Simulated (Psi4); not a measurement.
# GeBr2 (SMILES [Br][Ge][Br]), step by step, part 2 of 3

Psi4 1.11. The steps go on from the part before.

### 3 A geometry optimisation at PBE0-D4/def2-TZVP (density fitting) (run 2)

br2ge.inp

```
memory 3300 mb

molecule {
  0 1
  Br    -0.293123     1.817321    -0.418408
  Ge    -0.880052    -0.386280     0.222817
  Br     1.214006    -1.491552     0.149453
  symmetry c1
}

set scf_type df
set geom_maxiter 50
set max_force_g_convergence 0.0002

optimize('pbe0-d4/def2-TZVP')
print_variables()
```

Run with:

```sh
$ psi4 -n 2 br2ge.inp br2ge.out
```

br2ge.out:

```text
Psi4 1.11 release

gradient() will perform analytic gradient computation.

   => Loading Basis Set <=

    Name: DEF2-TZVP
    Role: ORBITAL
    Keyword: BASIS

   => PBE0-D4(BJ,EEQ)ATM: Empirical Dispersion <=

        a1 =       0.400856
        a2 =       5.029288
       alp =      16.000000
        s6 =       1.000000
        s8 =       1.200655
        s9 =       1.000000
        ga =       3.000000
        gc =       2.000000
        wf =       6.000000

         ---------------------------------------------------------
                                   SCF
                              RKS Reference
                        2 Threads,   3147 MiB Core
         ---------------------------------------------------------

  ==> Geometry <==

    Molecular point group: c1
    Full point group: Cs

    Geometry (in Angstrom), charge = 0, multiplicity = 1:

       Center              X                  Y                   Z               Mass
    ------------   -----------------  -----------------  -----------------  -----------------
         BR           1.871631726113     0.330177359792    -0.000000000000    78.918337600000
         GE          -0.421433294147     0.924622758231     0.000000000000    73.921177761000
         BR          -1.476883858907    -1.196252410936    -0.000000000000    78.918337600000

  Running in c1 symmetry.

  Rotational constants: A =      0.15042  B =      0.03155  C =      0.02608 [cm^-1]
  Rotational constants: A =   4509.38936  B =    945.73399  C =    781.77568 [MHz]
  Nuclear repulsion =  676.529632454661623

  Charge       = 0
  Multiplicity = 1
  Electrons    = 102
  Nalpha       = 51
  Nbeta        = 51

  ==> Algorithm <==

  SCF Algorithm Type is DF.
  DIIS enabled.
  MOM disabled.
  Fractional occupation disabled.
  Guess Type is SAD.
  Energy threshold   = 1.00e-08
  Density threshold  = 1.00e-08
  Integral threshold = 1.00e-12

  ==> Primary Basis <==

  Basis Set: DEF2-TZVP
    Blend: DEF2-TZVP
    Number of shells: 48
    Number of basis functions: 144
    Number of Cartesian functions: 165
    Spherical Harmonics?: true
    Max angular momentum: 3

  ==> DFT Potential <==

   => LibXC <=

    Version 7.1.2

   => Composite Functional: PBE0-D4BJEEQATM <=

    PBE0-d4bjeeqatm Hyb-GGA Exchange-Correlation Functional

    Deriv               =              1
    GGA                 =           TRUE
    Meta                =          FALSE

    Exchange Hybrid     =           TRUE
    MP2 Hybrid          =          FALSE

   => Exchange Functionals <=

    0.7500   Perdew, Burke & Ernzerhof

   => Exact (HF) Exchange <=

    0.2500               HF

   => Correlation Functionals <=

    1.0000   Perdew, Burke & Ernzerhof

   => LibXC Density Thresholds  <==

    XC_HYB_GGA_XC_PBEH:  1.00E-15

   => Molecular Quadrature <=

    Radial Scheme          =       TREUTLER
    Pruning Scheme         =           NONE
    Nuclear Scheme         =       TREUTLER

    Blocking Scheme        =         OCTREE
    BS radius alpha        =              1
    Pruning alpha          =              1
    Radial Points          =             75
    Spherical Points       =            302
    Total Points           =          61923
    Total Blocks           =            546
    Max Points             =            255
    Max Functions          =            132
    Weights Tolerance      =       1.00E-15

   => Loading Basis Set <=

    Name: (DEF2-TZVP AUX)
    Role: JKFIT
    Keyword: DF_BASIS_SCF

  ==> Integral Setup <==

  DFHelper Memory: AOs need 0.126 GiB; user supplied 2.124 GiB.
  SCF_SUBTYPE=INCORE selected. In-core MEM_DF algorithm will be used.
  Using in-core AOs.

  ==> MemDFJK: Density-Fitted J/K Matrices <==

    J tasked:                   Yes
    K tasked:                   Yes
    wK tasked:                   No
    Memory [MiB]:              2175
    Algorithm:                 Core
    Schwarz Cutoff:           1E-12
    Mask sparsity (%):       6.2693
    Fitting Condition:        1E-10

   => Auxiliary Basis Set <=

  Basis Set: (DEF2-TZVP AUX)
    Blend: DEF2-UNIVERSAL-JKFIT
    Number of shells: 180
    Number of basis functions: 798
    Number of Cartesian functions: 1113
    Spherical Harmonics?: true
    Max angular momentum: 5

  Cached 100.0% of DFT collocation blocks in 0.181 [GiB].

  Minimum eigenvalue in the overlap matrix is 6.9036990817E-03.
  Reciprocal condition number of the overlap matrix is 1.7218609969E-03.
    Using symmetric orthogonalization.

  ==> Pre-Iterations <==

  SCF Guess: Superposition of Atomic Densities via on-the-fly atomic UHF (no occupation information).

   -------------------------
    Irrep   Nso     Nmo
   -------------------------
     A        144     144
   -------------------------
    Total     144     144
   -------------------------

  ==> Iterations <==

                           Total Energy        Delta E     RMS |[F,P]|

   @DF-RKS iter SAD: -7217.98709818333919   -7.21799e+03   0.00000e+00
[... 1 line left out ...]
   @DF-RKS iter   2: -7220.92169484529040    1.78630e+00   3.73804e-02 DIIS/ADIIS
[... 1 line left out ...]
   @DF-RKS iter   4: -7224.53731572883862   -2.61632e-02   1.61643e-03 DIIS/ADIIS
[... 1 line left out ...]
   @DF-RKS iter   6: -7224.55319021557261   -3.84638e-03   3.27466e-05 DIIS
[... 1 line left out ...]
   @DF-RKS iter   8: -7224.55320140604908   -1.59587e-06   1.64649e-06 DIIS
[... 1 line left out ...]
   @DF-RKS iter  10: -7224.55320143163408   -4.92400e-09   8.37220e-08 DIIS
[... 1 line left out ...]
  Energy and wave function converged.
[... 31 lines left out ...]
  @DF-RKS Final Energy: -7224.55320143174140
[... 4 lines left out ...]
    One-Electron Energy =              -11410.3505365946730308
[... 1 line left out ...]
    DFT Exchange-Correlation Energy =    -196.7252140031664851
[... 1 line left out ...]
    VV10 Nonlocal Energy =                  0.0000000000000000
[... 15 lines left out ...]
 Dipole X            :         -0.9424719            0.6241953           -0.3182765
[... 1 line left out ...]
 Dipole Z            :          0.0000000           -0.0000000            0.0000000
[... 111 lines left out ...]
	                                 ==> Convergence Check <==
[... 6 lines left out ...]
	   Step    Total Energy     Delta E     Max Force     RMS Force      Max Disp      RMS Disp   ~
[... 76 lines left out ...]
    Weights Tolerance      =       1.00E-15
[... 52 lines left out ...]
   @DF-RKS iter   0: -7224.57001594247413   -7.22457e+03   7.22714e-04
[... 1 line left out ...]
   @DF-RKS iter   2: -7224.55352207945361   -1.17238e-05   7.74630e-05 DIIS
[... 1 line left out ...]
   @DF-RKS iter   4: -7224.55358836624146   -6.44308e-07   3.25236e-06 DIIS
[... 1 line left out ...]
   @DF-RKS iter   6: -7224.55358848521882   -9.80708e-09   1.02781e-07 DIIS
[... 1 line left out ...]
   @DF-RKS iter   8: -7224.55358848531523   -2.81943e-11   8.16125e-09 DIIS
[... 7 lines left out ...]
    Final Occupation by Irrep:
[... 9 lines left out ...]
    Nuclear Repulsion Energy =            685.5180643663202318
[... 1 line left out ...]
    Two-Electron Energy =                3715.0147684409312205
[... 1 line left out ...]
    Empirical Dispersion Energy =          -0.0035716731195141
[... 1 line left out ...]
    Total Energy =                      -7224.5535884853152311
[... 15 lines left out ...]
 Dipole Y            :          2.0070504           -1.3633485            0.6437019
[... 41 lines left out ...]
    Weights Tolerance      =       1.00E-15
[... 41 lines left out ...]
	Measures of convergence in internal coordinates in au.
[... 6 lines left out ...]
	  Convergence Criteria              o    2.00e-04 *             o             o             o
[... 83 lines left out ...]
                           Total Energy        Delta E     RMS |[F,P]|
[... 2 lines left out ...]
   @DF-RKS iter   1: -7224.55359102950388   -1.60323e-04   1.66255e-06 DIIS
[... 1 line left out ...]
   @DF-RKS iter   3: -7224.55359108172979   -6.55373e-08   3.62440e-07 DIIS
[... 1 line left out ...]
   @DF-RKS iter   5: -7224.55359108283028   -6.45741e-11   4.65730e-08 DIIS
[... 1 line left out ...]
  Energy and wave function converged.
[... 31 lines left out ...]
  @DF-RKS Final Energy: -7224.55359108283392
[... 4 lines left out ...]
    One-Electron Energy =              -11428.5036368785986269
[... 1 line left out ...]
    DFT Exchange-Correlation Energy =    -196.7352706531739557
[... 1 line left out ...]
    VV10 Nonlocal Energy =                  0.0000000000000000
[... 15 lines left out ...]
 Dipole X            :         -0.9167417            0.6223988           -0.2943428
[... 1 line left out ...]
 Dipole Z            :          0.0000000           -0.0000000            0.0000000
[... 10 lines left out ...]
  ==> Geometry <==

    Molecular point group: c1
    Full point group: Cs

    Geometry (in Angstrom), charge = 0, multiplicity = 1:

       Center              X                  Y                   Z               Mass
    ------------   -----------------  -----------------  -----------------  -----------------
         BR           1.841774972714     0.318101537207    -0.000000000000    78.918337600000
         GE          -0.420220370193     0.921860055780     0.000000000000    73.921177761000
         BR          -1.448163226338    -1.181588821993    -0.000000000000    78.918337600000

  Nuclear repulsion =  685.594959672245068

   => Molecular Quadrature <=

    Radial Scheme          =       TREUTLER
    Pruning Scheme         =           NONE
    Nuclear Scheme         =       TREUTLER

    Blocking Scheme        =         OCTREE
    BS radius alpha        =              1
    Pruning alpha          =              1
    Radial Points          =             75
    Spherical Points       =            302
    Total Points           =          61921
    Total Blocks           =            548
    Max Points             =            250
    Max Functions          =            132
    Weights Tolerance      =       1.00E-15

  -Total Gradient:
     Atom            X                  Y                   Z
    ------   -----------------  -----------------  -----------------
       1        0.000023258757    -0.000042397635    -0.000000000000
       2        0.000065280365    -0.000141995201    -0.000000000000
       3        0.000016457463    -0.000045952912     0.000000000000

	total time  =          7 seconds =       0.12 minutes

    			-----------------------------------------

    			 OPTKING 3.0: for geometry optimizations

    			        with contributions from

    			-----------------------------------------

	                            ===> Fragment 1 <==

	 Z (Atomic Numbers)          Masses                          Geom
	      35.000000            78.918338          3.48045028  0.60112479 -0.00000000
	      32.000000            73.921178         -0.79410141  1.74206303  0.00000000
	      35.000000            78.918338         -2.73663188 -2.23287927 -0.00000000

	 - Coordinate -           - BOHR/RAD -       - ANG/DEG -
	 R(1,2)           =         4.424198           2.341185
	 R(2,3)           =         4.424205           2.341189
	 B(1,2,3)         =         1.764525         101.099829

	        --- Internal Coordinate Step in ANG or DEG, aJ/ANG or AJ/DEG ---
	-------------------------------------------------------------------------------
	           Coordinate      Previous         Force          Change          New
	           ----------      --------        ------          ------        ------
	               R(1,2)       2.34119        0.00017        0.00009       2.34128
	               R(2,3)       2.34119        0.00016        0.00009       2.34128
	             B(1,2,3)     101.09983       -0.00001       -0.04068     101.05915
	-------------------------------------------------------------------------------

	                                 ==> Convergence Check <==

	Measures of convergence in internal coordinates in au.

	Criteria marked as inactive (o), active & met (*), and active & unmet ( ).

	----------------------------------------------------------------------------------------------
	   Step    Total Energy     Delta E     Max Force     RMS Force      Max Disp      RMS Disp
	----------------------------------------------------------------------------------------------
	  Convergence Criteria              o    2.00e-04 *             o             o             o
	----------------------------------------------------------------------------------------------
	     3   -7224.55359108   -2.60e-06 o    1.34e-04 *    7.88e-05 o    7.10e-04 o    4.32e-04 o  ~
	----------------------------------------------------------------------------------------------

Next Geometry in Ang
	Fragment 1 (Ang)

	   Br   1.8414540921   0.3176989186  -0.0000000000
	   Ge  -0.4204146095   0.9222830329   0.0000000000
	   Br  -1.4476481064  -1.1816091804  -0.0000000000

    Final optimized geometry and variables:
    Molecular point group: c1
    Full point group: Cs

    Geometry (in Angstrom), charge = 0, multiplicity = 1:

    BR           1.841774972714     0.318101537207    -0.000000000000
    GE          -0.420220370193     0.921860055780     0.000000000000
    BR          -1.448163226338    -1.181588821993    -0.000000000000

  Variable Map:
  ----------------------------------------------------------------------------
  "CURRENT ENERGY"                                  =>   -7224.553591082834
  "CURRENT REFERENCE ENERGY"                        =>   -7224.553591082834
  "DD SOLVATION ENERGY"                             =>       0.000000000000
  "DFT FUNCTIONAL TOTAL ENERGY"                     =>   -7224.550018232675
  "DFT TOTAL ENERGY"                                =>   -7224.553591082834
  "DFT VV10 ENERGY"                                 =>       0.000000000000
  "DFT XC ENERGY"                                   =>    -196.735270653174
  "DISPERSION CORRECTION ENERGY"                    =>      -0.003572850159
  "GRID ELECTRONS ALPHA"                            =>      50.999998546492
  "GRID ELECTRONS BETA"                             =>      50.999998546492
  "GRID ELECTRONS TOTAL"                            =>     101.999997092985
  "NUCLEAR REPULSION ENERGY"                        =>     685.594959672245
  "ONE-ELECTRON ENERGY"                             =>  -11428.503636878599
  "OPTIMIZATION ITERATIONS"                         =>       3.000000000000
  "PBE0-D4(BJ,EEQ)ATM DISPERSION CORRECTION ENERGY" =>      -0.003572850159
  "PCM POLARIZATION ENERGY"                         =>       0.000000000000
  "PE ENERGY"                                       =>       0.000000000000
  "SCF ITERATION ENERGY"                            =>   -7224.553591082834
  "SCF ITERATIONS"                                  =>       6.000000000000
  "SCF TOTAL ENERGY"                                =>   -7224.553591082834
  "TWO-ELECTRON ENERGY"                             =>    3715.093929626852
  "XC GRID RADIAL POINTS"                           =>      75.000000000000
  "XC GRID SPHERICAL POINTS"                        =>     302.000000000000
  "XC GRID TOTAL POINTS"                            =>   61921.000000000000

  Array Variable Map:
  ----------------------------------------------------------------------------
  "-D GRADIENT"                                     =>       0.000220065724 ... -0.000000000000 3 by 3
  "CURRENT DIPOLE"                                  =>      -0.294342839882 ... 0.000000000000 1 by 3
  "CURRENT GRADIENT"                                =>       0.000023258757 ... 0.000000000000 3 by 3
  "DFT TOTAL GRADIENT"                              =>       0.000023258757 ... 0.000000000000 3 by 3
  "DISPERSION CORRECTION GRADIENT"                  =>       0.000220065724 ... -0.000000000000 3 by 3
  "PBE0-D4(BJ,EEQ)ATM DISPERSION CORRECTION GRADIENT" =>       0.000220065724 ... -0.000000000000 3 by 3
  "SCF DIPOLE"                                      =>      -0.294342839882 ... 0.000000000000 1 by 3
  "SCF TOTAL ENERGIES"                              =>   -7224.553430706826 ... -7224.553591082834 1 by 7
  "SCF TOTAL GRADIENT"                              =>       0.000023258757 ... 0.000000000000 3 by 3

    Psi4 run time: 0:01:13.13

[set-up sections that repeat, and orbital energies of the middle runs, are left out above]
```

On the terminal:

```text
Optimizer: Optimization complete!
```

Run time: 77 s. Hardware: 2 threads of AMD EPYC (Zen 3), shared host; peak memory 0.64 GiB.

Step by step:

| step | energy from the first frame kept (eV) | largest force (eV/Å) |
| --- | --- | --- |
| 0 | 0.0000 | 0.3693 |
| 1 | -0.0105 | 0.0199 |
| 2 | -0.0106 | 0.0080 |

After the run. Bond lengths: Br1–Ge2 2.341 Å, Ge2–Br3 2.341 Å. Angles: Br1–Ge2–Br3 101.1°.

Runs 3 to 6 aren't shown in full; the table further down has their settings and results.

(Part 2 of 3 ends here.)
